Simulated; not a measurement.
Task: a comparison of dispersion corrections of CH6Cl2Si2, SMILES Cl[SiH2]C[SiH2]Cl, with the program, Python API. Give the script and its output. Use (for the species named): revPBE, def2-SVP basis, multiplicity 1, D3BJ dispersion.

```xyz
11

Cl   -2.9209   -1.3823    0.3621
Si   -1.2671   -0.6167   -0.5259
C    -0.1625   -0.0093    0.7768
Si    1.4198    0.6159   -0.1201
Cl    2.7106    1.3084    1.2216
H    -1.6840    0.4908   -1.4435
H    -0.6470   -1.7322   -1.2959
H    -0.5558    0.8032    1.3731
H     0.1417   -0.7984    1.5251
H     1.0165    1.7370   -0.9963
H     2.0142   -0.4734   -0.8563
```

Script `disp_ch6cl2si2.py`:
```python
"""Size of D3 and D4 in CH6Cl2Si2."""

import dft as az

SETTINGS = {
    "basis": "def2-SVP",
}

system = (
    az.Crystal.molecule()
    .atom("Cl", (-2.9209, -1.3823, 0.3621))
    .atom("Si", (-1.2671, -0.6167, -0.5259))
    .atom("C", (-0.1625, -0.0093, 0.7768))
    .atom("Si", (1.4198, 0.6159, -0.1201))
    .atom("Cl", (2.7106, 1.3084, 1.2216))
    .atom("H", (-1.684, 0.4908, -1.4435))
    .atom("H", (-0.647, -1.7322, -1.2959))
    .atom("H", (-0.5558, 0.8032, 1.3731))
    .atom("H", (0.1417, -0.7984, 1.5251))
    .atom("H", (1.0165, 1.737, -0.9963))
    .atom("H", (2.0142, -0.4734, -0.8563))
)

setup = system.calculation().basis(gaussian=SETTINGS["basis"])
for name in ["revpbe", "blyp"]:
    for correction in ("d3bj", "d4"):
        r = setup.functional(name, dispersion=correction).run(threads=1).report
        print(f"{name:8s} {correction:5s} total {r['free_energy_ev']:.5f} eV, of which dispersion {1000 * r['dispersion']['energy']['ev']:.2f} meV")
```

Output of `python disp_ch6cl2si2.py`:
```text
revpbe   d3bj  total -41916.68174 eV, of which dispersion -777.96 meV
revpbe   d4    total -41916.76420 eV, of which dispersion -860.42 meV
blyp     d3bj  total -41923.31682 eV, of which dispersion -731.30 meV
blyp     d4    total -41923.27133 eV, of which dispersion -685.81 meV
```

Caveats:
- Total energies depend on the basis set; only differences at equal settings carry meaning.
- The geometry is a force-field or estimated start, not a minimum of this method, and the basis set is short of its limit. D4 holds the three-body term, and d3bj doesn't.
- The whole script took 19 s on 1 thread of Intel(R) Xeon(R) Platinum 8259CL CPU @ 2.50GHz (Skylake/Cascade Lake) (shared host), peak memory 0.23 GiB.
